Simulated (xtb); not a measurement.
# C2H8GeSi2 (SMILES C=[C]1[SiH2][SiH2][GeH2]1) at GFN1-xTB

What is the vertical ionisation energy of C2H8GeSi2 at GFN1-xTB? 

Program for the calculation: xtb 6.7.1.

11 further runs of the same task are left out: 11 set aside as unsound or not needed.

## (1) The structure to begin with

C2H8GeSi2: 13 atoms, total charge 0, spin state singlet. SMILES: `C=[C]1[SiH2][SiH2][GeH2]1`. Geometry: a GFN2-xTB relaxation, a rough one for these elements and not checked as a minimum.

Bond lengths: C1–C2 1.325 Å, C2–Si3 1.910 Å, Si3–Si4 2.339 Å, C2–Ge5 2.002 Å, Si4–Ge5 2.372 Å, C1–H6 1.082 Å, C1–H7 1.083 Å, Si3–H8 1.469 Å, Si3–H9 1.469 Å, Si4–H10 1.466 Å, Si4–H11 1.466 Å, Ge5–H12 1.522 Å, Ge5–H13 1.521 Å. Some angles: C1–C2–Si3 126.7°, C1–C2–Ge5 128.6°, Si3–C2–Ge5 104.6°, C2–Si3–Si4 88.1°, Si3–Si4–Ge5 82.2°, C2–Ge5–Si4 85.1°, C2–C1–H6 121.9°, C2–C1–H7 122.8°, C2–Si3–H8 112.2°, C2–Si3–H9 112.2°.

## (2) Energy and forces at GFN1-xTB

File input.xyz:

```xyz
13
start
C     -1.16037000     1.72412000     0.77783000
C     -0.47338000     0.69155000     0.31230000
Si    -1.18609000    -0.97056000    -0.30328000
Si     1.00681000    -1.65980000    -0.73846000
Ge     1.50806000     0.50530000     0.09184000
H     -0.67494000     2.63334000     1.10612000
H     -2.24038000     1.72302000     0.85525000
H     -2.09478000    -0.79693000    -1.44482000
H     -1.93617000    -1.67612000     0.74480000
H      1.44123000    -1.87913000    -2.12156000
H      1.59786000    -2.74680000     0.04844000
H      2.18609000     0.79161000     1.42372000
H      2.02606000     1.66039000    -0.75217000
```

Command:

```console
xtb input.xyz --grad --gfn1 --parallel 1 > xtb.out
```

Log, cut to the lines that bear on the results:

```text
* xtb version 6.7.1
[...]
[WARNING] Please study the warnings concerning your input carefully
-1- prog_main_parseArguments: The use of '--gfn1' is discouraged, please use '--gfn 1' next time
########################################################################
[...]
          :  # basis functions                  54          :
[...]
          :  # electrons                        28          :
[...]
          :  Hamiltonian                  GFN1-xTB          :
[...]
          :  net charge                          0          :
          :  unpaired electrons                  0          :
[...]
   *** convergence criteria satisfied after 13 iterations ***
[...]
         ::                     SUMMARY                     ::
         :::::::::::::::::::::::::::::::::::::::::::::::::::::
         :: total energy             -13.831626706646 Eh    ::
         :: gradient norm              0.032702988131 Eh/a0 ::
         :: HOMO-LUMO gap              2.607702295132 eV    ::
         ::.................................................::
         :: SCC energy               -13.989769084411 Eh    ::
         :: -> electrostatic           0.021627424844 Eh    ::
         :: repulsion energy           0.164031052276 Eh    ::
         :: dispersion energy         -0.005888674511 Eh    ::
         :: halogen bond corr.         0.000000000000 Eh    ::
         :: add. restraining           0.000000000000 Eh    ::
         :: total charge              -0.000000000000 e     ::
         :::::::::::::::::::::::::::::::::::::::::::::::::::::
[...]
        14        2.0000           -0.4064248             -11.0594 (HOMO)
        15                         -0.3105935              -8.4517 (LUMO)
[...]
     #   Z sym  total        # sym  WBO       # sym  WBO       # sym  WBO
 ---------------------------------------------------------------------------
     1   6 C    3.987 --     2 C    1.829     7 H    0.967     6 H    0.963
                             3 Si   0.113
     2   6 C    3.940 --     1 C    1.829     3 Si   1.025     5 Ge   0.895
                             4 Si   0.113
     3  14 Si   4.167 --     2 C    1.025     4 Si   0.972     9 H    0.900
                             8 H    0.900     5 Ge   0.143     1 C    0.113
     4  14 Si   3.983 --     3 Si   0.972     5 Ge   0.951    10 H    0.874
                            11 H    0.874     2 C    0.113
     5  32 Ge   4.047 --     4 Si   0.951    13 H    0.896    12 H    0.896
                             2 C    0.895     3 Si   0.143
     6   1 H    1.008 --     1 C    0.963
     7   1 H    1.007 --     1 C    0.967
     8   1 H    0.992 --     3 Si   0.900
[...]
          | TOTAL ENERGY              -13.831626706646 Eh   |
          | GRADIENT NORM               0.032702988131 Eh/α |
          | HOMO-LUMO GAP               2.607702295132 eV   |
           -------------------------------------------------
[...]
```

Standard error:

```text
normal termination of xtb
```

It took 0.089 s on 1 thread of AMD EPYC 7R13 (Zen 3), shared host.

## (3) The doublet cation at the same level

File geom.xyz:

```xyz
13
C2H8GeSi2
C     -1.160370     1.724120     0.777830
C     -0.473380     0.691550     0.312300
Si    -1.186090    -0.970560    -0.303280
Si     1.006810    -1.659800    -0.738460
Ge     1.508060     0.505300     0.091840
H     -0.674940     2.633340     1.106120
H     -2.240380     1.723020     0.855250
H     -2.094780    -0.796930    -1.444820
H     -1.936170    -1.676120     0.744800
H      1.441230    -1.879130    -2.121560
H      1.597860    -2.746800     0.048440
H      2.186090     0.791610     1.423720
H      2.026060     1.660390    -0.752170
```

Command:

```console
xtb --gfn1 --grad -c 1 -u 1 --json -- geom.xyz > geom.out 2> xtb.err
```

Log, cut to the lines that bear on the results:

```text
* xtb version 6.7.1
[...]
[WARNING] Please study the warnings concerning your input carefully
-1- prog_main_parseArguments: The use of '--gfn1' is discouraged, please use '--gfn 1' next time
########################################################################
[...]
          :  # basis functions                  54          :
[...]
          :  # electrons                        27          :
[...]
          :  Hamiltonian                  GFN1-xTB          :
[...]
          :  net charge                          1          :
          :  unpaired electrons                  1          :
[...]
   *** convergence criteria satisfied after 13 iterations ***
[...]
         ::                     SUMMARY                     ::
         :::::::::::::::::::::::::::::::::::::::::::::::::::::
         :: total energy             -13.348177382939 Eh    ::
         :: gradient norm              0.043911977027 Eh/a0 ::
         :: HOMO-LUMO gap              2.311865856350 eV    ::
         ::.................................................::
         :: SCC energy               -13.506319760704 Eh    ::
         :: -> electrostatic           0.102346821858 Eh    ::
         :: repulsion energy           0.164031052276 Eh    ::
         :: dispersion energy         -0.005888674511 Eh    ::
         :: halogen bond corr.         0.000000000000 Eh    ::
         :: add. restraining           0.000000000000 Eh    ::
         :: total charge               1.000000000062 e     ::
         :::::::::::::::::::::::::::::::::::::::::::::::::::::
[...]
        14        1.0001           -0.5620649             -15.2946 (HOMO)
        15                         -0.4771054             -12.9827 (LUMO)
[...]
          | TOTAL ENERGY              -13.348177382939 Eh   |
          | GRADIENT NORM               0.043911977027 Eh/α |
          | HOMO-LUMO GAP               2.311865856350 eV   |
           -------------------------------------------------
[...]
```

Standard error:

```text
normal termination of xtb
```

Wall time 0.094 s (1 thread of AMD EPYC 7R13 (Zen 3), shared host).

## (4) Results

At GFN1-xTB:

```
                                          quantity          value
                   singlet C2H8GeSi2: total energy   -13.83163 Eh
                  singlet C2H8GeSi2: dipole moment         1.50 D
                    singlet C2H8GeSi2: HOMO energy      -11.06 eV
                    singlet C2H8GeSi2: LUMO energy       -8.45 eV
                  singlet C2H8GeSi2: HOMO–LUMO gap        2.61 eV
              singlet C2H8GeSi2: dispersion energy  -15.46 kJ/mol
       singlet C2H8GeSi2: largest force on an atom     1.096 eV/Å
                      doublet cation: total energy   -13.34818 Eh
       doublet cation: HOMO energy (partly filled)      -15.29 eV
                       doublet cation: LUMO energy      -12.98 eV
                 doublet cation: dispersion energy  -15.46 kJ/mol
          doublet cation: largest force on an atom     1.540 eV/Å
vertical ionisation energy (to the doublet cation)      13.155 eV
```

The vertical ionisation energy comes to 13.16 eV (303 kcal/mol). The largest force (singlet C2H8GeSi2) is 1.10 eV/Å: the shape isn't a stationary point for this species at this level. xTB total energies overstate such differences by several eV unless an empirical shift is taken off; none is applied here.
